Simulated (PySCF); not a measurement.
# CH₇N₃Si₂: core binding energies at several levels of theory, part 3 of 4

PySCF 2.14.0. Atoms count from 0. The steps go on from the part before.

### 7 Core-electron binding energies: HF, X2C

What the job is given:

```
{"job": {"kind": "xps", "xc": "HF"}, "charge": 0, "multiplicity": 1}
N     -1.843496     1.437240     2.135508
C     -1.537690     0.625586     1.363068
Si    -0.881573    -0.617480     0.105108
N     -1.547857    -0.433226    -1.470222
Si     1.415039    -0.144616     0.133370
N      1.743049     0.375014     1.747575
H     -1.285106    -1.940499     0.655752
H     -1.235206     0.332578    -2.056593
H     -2.519163    -0.661464    -1.652198
H      1.670755     0.838450    -0.979499
H      2.230548    -1.358650    -0.172179
H      1.101554     1.015533     2.204985
H      2.694622     0.514974     2.067069
```

With the program's defaults for keys left out, this is: delta-SCF UKS HF, pcX-2 on the ionised atom, pcseg-1 elsewhere, spin-free X2C.

The program printed:

```text
ground state, core basis on atom 0 (N), 158 functions
  cycle   1  E = -784.24992220  |g| = 5.35e-01
  cycle   2  E = -784.31544156  |g| = 4.04e-01
  cycle   3  E = -784.34986909  |g| = 8.81e-02
  cycle   4  E = -784.35264180  |g| = 2.05e-02
  cycle   5  E = -784.35279099  |g| = 6.71e-03
  cycle   6  E = -784.35280577  |g| = 2.37e-03
  cycle   7  E = -784.35280785  |g| = 6.06e-04
  cycle   8  E = -784.35280800  |g| = 1.40e-04
  E(ground) = -784.35280800 Eh
hole in N 1s of atom 0
  cycle   1  E = -768.76871351  |g| = 1.82e+00
  cycle   2  E = -769.03105130  |g| = 1.24e+00
  cycle   3  E = -769.45485817  |g| = 2.17e-01
  cycle   4  E = -769.47314685  |g| = 5.62e-02
  cycle   5  E = -769.47532932  |g| = 2.70e-02
  cycle   6  E = -769.47723337  |g| = 2.18e-02
  cycle   7  E = -769.47893359  |g| = 1.75e-02
  cycle   8  E = -769.48106848  |g| = 1.03e-02
  cycle   9  E = -769.48136167  |g| = 1.41e-03
  cycle  10  E = -769.48136619  |g| = 5.49e-04
  cycle  11  E = -769.48136682  |g| = 3.43e-04
  E(ion) = -769.48136682 Eh   <S^2> = 0.9810   hole on atom = 1.000   binding energy = 404.673 eV
ground state, core basis on atom 1 (C), 158 functions
  cycle   1  E = -784.34565152  |g| = 3.28e-02
  cycle   2  E = -784.34573639  |g| = 1.89e-02
  cycle   3  E = -784.34580461  |g| = 6.40e-03
  cycle   4  E = -784.34581344  |g| = 2.94e-04
  E(ground) = -784.34581344 Eh
hole in C 1s of atom 1
  cycle   1  E = -773.09204404  |g| = 1.48e+00
  cycle   2  E = -773.28792056  |g| = 9.90e-01
  cycle   3  E = -773.59102145  |g| = 3.11e-01
  cycle   4  E = -773.62825475  |g| = 5.70e-02
  cycle   5  E = -773.63083550  |g| = 2.85e-02
  cycle   6  E = -773.63311092  |g| = 2.77e-02
  cycle   7  E = -773.63503745  |g| = 2.75e-02
  cycle   8  E = -773.63742177  |g| = 2.71e-02
  cycle   9  E = -773.63426632  |g| = 7.77e-02
  cycle  10  E = -773.64818315  |g| = 9.22e-03
  cycle  11  E = -773.64878511  |g| = 9.83e-04
  cycle  12  E = -773.64876336  |g| = 2.21e-03
  cycle  13  E = -773.64878683  |g| = 3.87e-04
  cycle  14  E = -773.64878749  |g| = 1.83e-04
  E(ion) = -773.64878749 Eh   <S^2> = 1.3403   hole on atom = 1.000   binding energy = 291.081 eV
ground state, core basis on atom 2 (Si), 169 functions
  cycle   1  E = -784.41314181  |g| = 7.53e-02
  cycle   2  E = -784.41342583  |g| = 8.16e-03
  cycle   3  E = -784.41344068  |g| = 2.68e-03
  cycle   4  E = -784.41344253  |g| = 1.22e-03
  cycle   5  E = -784.41344294  |g| = 4.63e-04
  E(ground) = -784.41344294 Eh
hole in Si 1s of atom 2
  cycle   1  E = -715.43354073  |g| = 4.32e+00
  cycle   2  E = -716.35769196  |g| = 1.03e+00
  cycle   3  E = -716.47219375  |g| = 1.86e-01
  cycle   4  E = -716.48180261  |g| = 1.06e-01
  cycle   5  E = -716.48677880  |g| = 1.18e-02
  cycle   6  E = -716.48686772  |g| = 4.12e-03
  cycle   7  E = -716.48689012  |g| = 1.97e-03
  cycle   8  E = -716.48689707  |g| = 1.17e-03
  cycle   9  E = -716.48690113  |g| = 7.17e-04
  cycle  10  E = -716.48690323  |g| = 5.82e-04
  cycle  11  E = -716.48690470  |g| = 5.49e-04
  cycle  12  E = -716.48690626  |g| = 5.31e-04
  cycle  13  E = -716.48691030  |g| = 4.92e-04
  E(ion) = -716.48691030 Eh   <S^2> = 0.7547   hole on atom = 1.000   binding energy = 1848.375 eV
hole in Si 2p of atom 2
  cycle   1  E = -780.14706280  |g| = 1.21e+00
  cycle   2  E = -780.41778149  |g| = 4.46e-01
  cycle   3  E = -780.46459557  |g| = 1.20e-01
  cycle   4  E = -780.47016061  |g| = 3.95e-02
  cycle   5  E = -780.47097653  |g| = 8.16e-03
  cycle   6  E = -780.47105307  |g| = 4.15e-03
  cycle   7  E = -780.47108726  |g| = 2.43e-03
  cycle   8  E = -780.47110237  |g| = 1.78e-03
  cycle   9  E = -780.47111474  |g| = 1.56e-03
  cycle  10  E = -780.47112499  |g| = 1.51e-03
  cycle  11  E = -780.47114277  |g| = 1.45e-03
  cycle  12  E = -780.47121381  |g| = 1.18e-03
  cycle  13  E = -780.47129424  |g| = 7.03e-04
  cycle  14  E = -780.47130600  |g| = 3.68e-04
  E(ion) = -780.47130600 Eh   <S^2> = 0.7894   hole on atom = 1.002   binding energy = 107.271 eV
  2p3/2 = 107.061 eV   2p1/2 = 107.656 eV
ground state, core basis on atom 3 (N), 158 functions
  cycle   1  E = -784.35399132  |g| = 2.97e-02
  cycle   2  E = -784.35407912  |g| = 4.73e-03
  cycle   3  E = -784.35408452  |g| = 2.47e-03
  cycle   4  E = -784.35408592  |g| = 4.93e-04
  E(ground) = -784.35408592 Eh
hole in N 1s of atom 3
  cycle   1  E = -768.78301616  |g| = 1.84e+00
  cycle   2  E = -769.21551201  |g| = 9.90e-01
  cycle   3  E = -769.47178387  |g| = 1.04e-01
  cycle   4  E = -769.47549165  |g| = 2.56e-02
  cycle   5  E = -769.47592057  |g| = 1.77e-02
  cycle   6  E = -769.47621960  |g| = 7.27e-03
  cycle   7  E = -769.47630574  |g| = 2.30e-03
  cycle   8  E = -769.47631305  |g| = 9.85e-04
  cycle   9  E = -769.47631424  |g| = 3.49e-04
  E(ion) = -769.47631424 Eh   <S^2> = 0.7752   hole on atom = 1.000   binding energy = 404.845 eV
ground state, core basis on atom 4 (Si), 169 functions
  cycle   1  E = -784.41145392  |g| = 7.63e-02
  cycle   2  E = -784.41174270  |g| = 1.13e-02
  cycle   3  E = -784.41176397  |g| = 5.83e-03
  cycle   4  E = -784.41177143  |g| = 9.34e-04
  cycle   5  E = -784.41177180  |g| = 4.58e-04
  E(ground) = -784.41177180 Eh
hole in Si 1s of atom 4
  cycle   1  E = -715.45479769  |g| = 4.32e+00
  cycle   2  E = -716.40135037  |g| = 1.01e+00
  cycle   3  E = -716.50600761  |g| = 9.95e-02
  cycle   4  E = -716.50885370  |g| = 3.82e-02
  cycle   5  E = -716.50947674  |g| = 1.08e-02
  cycle   6  E = -716.50954909  |g| = 4.52e-03
  cycle   7  E = -716.50957105  |g| = 2.11e-03
  cycle   8  E = -716.50957958  |g| = 1.14e-03
  cycle   9  E = -716.50958353  |g| = 4.40e-04
  E(ion) = -716.50958353 Eh   <S^2> = 0.7546   hole on atom = 1.000   binding energy = 1847.713 eV
hole in Si 2p of atom 4
  cycle   1  E = -780.16764768  |g| = 1.21e+00
  cycle   2  E = -780.45710492  |g| = 4.10e-01
  cycle   3  E = -780.49064904  |g| = 4.35e-02
  cycle   4  E = -780.49142040  |g| = 2.79e-02
  cycle   5  E = -780.49181798  |g| = 8.70e-03
  cycle   6  E = -780.49190685  |g| = 4.70e-03
  cycle   7  E = -780.49194831  |g| = 2.34e-03
  cycle   8  E = -780.49196167  |g| = 1.01e-03
  cycle   9  E = -780.49196474  |g| = 3.86e-04
  E(ion) = -780.49196474 Eh   <S^2> = 0.7625   hole on atom = 1.002   binding energy = 106.663 eV
  2p3/2 = 106.454 eV   2p1/2 = 107.048 eV
ground state, core basis on atom 5 (N), 158 functions
  cycle   1  E = -784.35381404  |g| = 2.95e-02
  cycle   2  E = -784.35389880  |g| = 4.84e-03
  cycle   3  E = -784.35390424  |g| = 2.56e-03
  cycle   4  E = -784.35390571  |g| = 4.52e-04
  E(ground) = -784.35390571 Eh
hole in N 1s of atom 5
  cycle   1  E = -768.79880981  |g| = 1.84e+00
  cycle   2  E = -769.23016414  |g| = 9.92e-01
  cycle   3  E = -769.48755214  |g| = 1.03e-01
  cycle   4  E = -769.49121455  |g| = 2.29e-02
  cycle   5  E = -769.49163724  |g| = 1.64e-02
  cycle   6  E = -769.49187876  |g| = 7.25e-03
  cycle   7  E = -769.49195984  |g| = 2.14e-03
  cycle   8  E = -769.49196605  |g| = 9.00e-04
  cycle   9  E = -769.49196687  |g| = 2.71e-04
  E(ion) = -769.49196687 Eh   <S^2> = 0.7752   hole on atom = 1.000   binding energy = 404.414 eV
```

It took 54 s on 1 thread of Arm Neoverse V1, shared host; peak memory 0.64 GiB.

Binding energies by hole, beside the orbital energy of the ground state; the difference holds orbital relaxation and, for a density functional, its self-interaction error:

| hole | stands for | environment | ΔSCF (eV; 2p as the shell's mean) | −ε (eV) | ⟨S²⟩ |
| --- | --- | --- | --- | --- | --- |
| N1s on N0 | N0 | nitrile nitrogen | 404.67 (doubtful) | 424.1 | 0.981 |
| C1s on C1 | C1 | nitrile carbon | 291.08 (doubtful) | 306.2 | 1.340 |
| Si1s on Si2 | Si2 | silicon bonded to C, N, Si, H | 1848.38 | 1877.0 | 0.755 |
| Si2p on Si2 | Si2 | silicon bonded to C, N, Si, H | 107.26 | 116.1 | 0.789 |
| N1s on N3 | N3 | nitrogen bonded to Si, 2 H | 404.84 | 423.7 | 0.775 |
| Si1s on Si4 | Si4 | silicon bonded to N, Si, 2 H | 1847.71 | 1876.4 | 0.755 |
| Si2p on Si4 | Si4 | silicon bonded to N, Si, 2 H | 106.65 | 115.5 | 0.762 |
| N1s on N5 | N5 | nitrogen bonded to Si, 2 H | 404.41 | 423.3 | 0.775 |

Doubtful: the ion did not converge, its hole moved, or its ⟨S²⟩ is well above 0.75.

With the spin-orbit splitting: Si2 2p3/2 107.06, 2p1/2 107.66 eV; Si4 2p3/2 106.45, 2p1/2 107.05 eV. The table gives each 2p level as the mean over the whole 2p shell (two parts 2p3/2, one part 2p1/2), which differs a little from the single hole in the log.

### 8 X-ray photoelectron lines: SCAN, X2C

Same as in step 7 but for these lines:

```diff
@@ -1,2 +1,2 @@
-{"job": {"kind": "xps", "xc": "HF"}, "charge": 0, "multiplicity": 1}
+{"job": {"kind": "xps", "basis": "pcX-1"}, "charge": 0, "multiplicity": 1}
 N     -1.843496     1.437240     2.135508
```

Level: delta-SCF UKS SCAN, pcX-1 on the ionised atom, pcseg-1 elsewhere, spin-free X2C.

The program printed:

```text
ground state, core basis on atom 0 (N), 137 functions
  cycle   1  E = -786.53652193  |g| = 6.71e-01
  cycle   2  E = -786.27336272  |g| = 1.23e+00
  cycle   3  E = -786.60955584  |g| = 3.48e-01
  cycle   4  E = -786.63562256  |g| = 9.18e-02
  cycle   5  E = -786.63762221  |g| = 2.08e-02
  cycle   6  E = -786.63772565  |g| = 4.83e-03
  cycle   7  E = -786.63772732  |g| = 2.34e-03
  cycle   8  E = -786.63772828  |g| = 1.10e-03
  cycle   9  E = -786.63772983  |g| = 2.03e-04
  E(ground) = -786.71074133 Eh
hole in N 1s of atom 0
  cycle   1  E = -771.05576926  |g| = 1.84e+00
  cycle   2  E = -766.88757973  |g| = 2.76e+00
  cycle   3  E = -770.92211320  |g| = 1.20e+00
  cycle   4  E = -771.54016756  |g| = 7.22e-01
  cycle   5  E = -771.69896896  |g| = 3.85e-01
  cycle   6  E = -771.75075754  |g| = 1.14e-01
  cycle   7  E = -771.76079681  |g| = 3.05e-02
  cycle   8  E = -771.76145003  |g| = 1.62e-02
  cycle   9  E = -771.76168808  |g| = 7.04e-03
  cycle  10  E = -771.76174812  |g| = 6.75e-03
  cycle  11  E = -771.76179207  |g| = 2.73e-03
  cycle  12  E = -771.76180002  |g| = 8.25e-04
  cycle  13  E = -771.76179945  |g| = 2.92e-04
  E(ion) = -771.83494146 Eh   <S^2> = 0.8151   hole on atom = 1.000   binding energy = 404.791 eV
ground state, core basis on atom 1 (C), 137 functions
  cycle   1  E = -786.63272219  |g| = 7.65e-02
  cycle   2  E = -786.62165408  |g| = 2.32e-01
  cycle   3  E = -786.63392847  |g| = 1.22e-02
  cycle   4  E = -786.63396471  |g| = 4.14e-03
  cycle   5  E = -786.63396937  |g| = 1.44e-03
  cycle   6  E = -786.63397006  |g| = 3.15e-04
  E(ground) = -786.71036071 Eh
hole in C 1s of atom 1
  cycle   1  E = -775.37605504  |g| = 1.50e+00
  cycle   2  E = -770.34033788  |g| = 2.70e+00
  cycle   3  E = -774.56740849  |g| = 1.51e+00
  cycle   4  E = -775.72237333  |g| = 6.63e-01
  cycle   5  E = -775.81709159  |g| = 4.94e-01
  cycle   6  E = -775.88917616  |g| = 2.12e-01
  cycle   7  E = -775.92798191  |g| = 4.51e-02
  cycle   8  E = -775.92884479  |g| = 2.93e-02
  cycle   9  E = -775.92934854  |g| = 8.97e-03
  cycle  10  E = -775.92944700  |g| = 4.60e-03
  cycle  11  E = -775.92950479  |g| = 2.86e-03
  cycle  12  E = -775.92953436  |g| = 1.84e-03
  cycle  13  E = -775.92954090  |g| = 6.47e-04
  cycle  14  E = -775.92954355  |g| = 3.01e-04
  E(ion) = -776.00391333 Eh   <S^2> = 0.8160   hole on atom = 1.000   binding energy = 291.337 eV
ground state, core basis on atom 2 (Si), 149 functions
  cycle   1  E = -786.73322985  |g| = 1.87e-01
  cycle   2  E = -786.72917900  |g| = 1.44e-01
  cycle   3  E = -786.72333047  |g| = 2.13e-01
  cycle   4  E = -786.73388682  |g| = 1.46e-02
  cycle   5  E = -786.73394137  |g| = 3.80e-03
  cycle   6  E = -786.73394714  |g| = 8.39e-04
  cycle   7  E = -786.73394578  |g| = 3.15e-04
  E(ground) = -786.76651437 Eh
hole in Si 1s of atom 2
  cycle   1  E = -717.77337747  |g| = 4.35e+00
  cycle   2  E = -716.04362374  |g| = 2.62e+00
  cycle   3  E = -713.45787076  |g| = 2.54e+00
  cycle   4  E = -718.54560130  |g| = 7.54e-01
  cycle   5  E = -718.70343922  |g| = 5.17e-01
  cycle   6  E = -718.81886643  |g| = 1.78e-01
  cycle   7  E = -718.83109960  |g| = 8.57e-02
  cycle   8  E = -718.83410413  |g| = 2.91e-02
  cycle   9  E = -718.83453226  |g| = 5.72e-03
  cycle  10  E = -718.83455006  |g| = 9.55e-04
  cycle  11  E = -718.83455137  |g| = 2.64e-04
  E(ion) = -718.87574881 Eh   <S^2> = 0.7521   hole on atom = 1.000   binding energy = 1847.402 eV
hole in Si 2p of atom 2
  cycle   1  E = -782.43268557  |g| = 1.23e+00
  cycle   2  E = -781.92807740  |g| = 1.38e+00
  cycle   3  E = -782.40356525  |g| = 8.49e-01
  cycle   4  E = -782.72695609  |g| = 2.71e-01
  cycle   5  E = -782.75488292  |g| = 1.16e-01
  cycle   6  E = -782.76073681  |g| = 4.18e-02
  cycle   7  E = -782.76161209  |g| = 7.42e-03
  cycle   8  E = -782.76163833  |g| = 2.74e-03
  cycle   9  E = -782.76164055  |g| = 6.28e-04
  cycle  10  E = -782.76164073  |g| = 3.36e-04
  E(ion) = -782.80556083 Eh   <S^2> = 0.7524   hole on atom = 1.003   binding energy = 107.783 eV
  2p3/2 = 107.604 eV   2p1/2 = 108.226 eV
ground state, core basis on atom 3 (N), 137 functions
  cycle   1  E = -786.63562729  |g| = 5.03e-02
  cycle   2  E = -786.63475804  |g| = 7.87e-02
  cycle   3  E = -786.63607946  |g| = 2.14e-02
  cycle   4  E = -786.63614371  |g| = 1.33e-02
  cycle   5  E = -786.63618164  |g| = 2.89e-03
  cycle   6  E = -786.63618413  |g| = 3.24e-04
  E(ground) = -786.70878660 Eh
hole in N 1s of atom 3
  cycle   1  E = -771.04934144  |g| = 1.85e+00
  cycle   2  E = -768.49543558  |g| = 2.45e+00
  cycle   3  E = -771.22241619  |g| = 1.01e+00
  cycle   4  E = -771.65697545  |g| = 4.41e-01
  cycle   5  E = -771.63522964  |g| = 4.84e-01
  cycle   6  E = -771.73953755  |g| = 1.19e-01
  cycle   7  E = -771.74582002  |g| = 2.04e-02
  cycle   8  E = -771.74604384  |g| = 4.61e-03
  cycle   9  E = -771.74605838  |g| = 1.46e-03
  cycle  10  E = -771.74605979  |g| = 4.77e-04
  E(ion) = -771.81811965 Eh   <S^2> = 0.7641   hole on atom = 1.000   binding energy = 405.196 eV
ground state, core basis on atom 4 (Si), 149 functions
  cycle   1  E = -786.73267673  |g| = 1.84e-01
  cycle   2  E = -786.73227820  |g| = 6.23e-02
  cycle   3  E = -786.73176229  |g| = 7.45e-02
  cycle   4  E = -786.73300404  |g| = 1.55e-02
  cycle   5  E = -786.73302451  |g| = 1.19e-02
  cycle   6  E = -786.73305415  |g| = 5.03e-04
  cycle   7  E = -786.73305419  |g| = 1.81e-04
  E(ground) = -786.76562781 Eh
hole in Si 1s of atom 4
  cycle   1  E = -717.79323341  |g| = 4.35e+00
  cycle   2  E = -716.92821757  |g| = 2.40e+00
  cycle   3  E = -715.60429202  |g| = 1.83e+00
  cycle   4  E = -718.52157071  |g| = 8.20e-01
  cycle   5  E = -718.79199408  |g| = 3.47e-01
  cycle   6  E = -718.80373204  |g| = 3.24e-01
  cycle   7  E = -718.84988814  |g| = 9.53e-02
  cycle   8  E = -718.85410757  |g| = 1.80e-02
  cycle   9  E = -718.85427445  |g| = 5.15e-03
  cycle  10  E = -718.85428616  |g| = 2.15e-03
  cycle  11  E = -718.85428924  |g| = 5.18e-04
  cycle  12  E = -718.85429005  |g| = 1.89e-04
  E(ion) = -718.89543954 Eh   <S^2> = 0.7523   hole on atom = 1.000   binding energy = 1846.842 eV
hole in Si 2p of atom 4
  cycle   1  E = -782.45127777  |g| = 1.23e+00
  cycle   2  E = -782.24712392  |g| = 1.14e+00
  cycle   3  E = -782.68256699  |g| = 4.25e-01
  cycle   4  E = -782.73675340  |g| = 2.94e-01
  cycle   5  E = -782.77061951  |g| = 1.21e-01
  cycle   6  E = -782.77715302  |g| = 3.62e-02
  cycle   7  E = -782.77781125  |g| = 4.53e-03
  cycle   8  E = -782.77782129  |g| = 1.88e-03
  cycle   9  E = -782.77782230  |g| = 5.38e-04
  cycle  10  E = -782.77782215  |g| = 3.16e-04
  E(ion) = -782.82182546 Eh   <S^2> = 0.7518   hole on atom = 1.002   binding energy = 107.316 eV
  2p3/2 = 107.129 eV   2p1/2 = 107.750 eV
ground state, core basis on atom 5 (N), 137 functions
  cycle   1  E = -786.63573155  |g| = 5.47e-02
  cycle   2  E = -786.63484433  |g| = 8.28e-02
  cycle   3  E = -786.63639494  |g| = 1.13e-02
  cycle   4  E = -786.63640288  |g| = 9.27e-03
  cycle   5  E = -786.63641738  |g| = 4.23e-03
  cycle   6  E = -786.63642703  |g| = 3.96e-04
  E(ground) = -786.70889410 Eh
hole in N 1s of atom 5
  cycle   1  E = -771.06469007  |g| = 1.85e+00
  cycle   2  E = -768.44804077  |g| = 2.46e+00
  cycle   3  E = -771.28316620  |g| = 9.59e-01
  cycle   4  E = -771.70512882  |g| = 3.49e-01
  cycle   5  E = -771.73526663  |g| = 2.27e-01
  cycle   6  E = -771.74574079  |g| = 1.74e-01
  cycle   7  E = -771.75982694  |g| = 1.94e-02
  cycle   8  E = -771.76004253  |g| = 4.25e-03
  cycle   9  E = -771.76005232  |g| = 1.38e-03
  cycle  10  E = -771.76005466  |g| = 5.91e-04
  cycle  11  E = -771.76005449  |g| = 2.15e-04
  E(ion) = -771.83148255 Eh   <S^2> = 0.7641   hole on atom = 1.000   binding energy = 404.835 eV
```

Wall time 53 s (1 thread of Arm Neoverse V1, shared host); peak memory 0.48 GiB.

The holes in one table. −ε is the ground-state orbital energy:

| hole | stands for | environment | ΔSCF (eV; 2p as the shell's mean) | −ε (eV) | ⟨S²⟩ |
| --- | --- | --- | --- | --- | --- |
| N1s on N0 | N0 | nitrile nitrogen | 404.79 | 385.8 | 0.815 |
| C1s on C1 | C1 | nitrile carbon | 291.34 | 273.9 | 0.816 |
| Si1s on Si2 | Si2 | silicon bonded to C, N, Si, H | 1847.40 | 1794.3 | 0.752 |
| Si2p on Si2 | Si2 | silicon bonded to C, N, Si, H | 107.81 | 97.1 | 0.752 |
| N1s on N3 | N3 | nitrogen bonded to Si, 2 H | 405.20 | 386.0 | 0.764 |
| Si1s on Si4 | Si4 | silicon bonded to N, Si, 2 H | 1846.84 | 1793.8 | 0.752 |
| Si2p on Si4 | Si4 | silicon bonded to N, Si, 2 H | 107.34 | 96.6 | 0.752 |
| N1s on N5 | N5 | nitrogen bonded to Si, 2 H | 404.83 | 385.6 | 0.764 |

With the spin-orbit splitting: Si2 2p3/2 107.60, 2p1/2 108.23 eV; Si4 2p3/2 107.13, 2p1/2 107.75 eV. The table gives each 2p level as the mean over the whole 2p shell (two parts 2p3/2, one part 2p1/2), which differs a little from the single hole in the log.

[end of part 3 of 4]
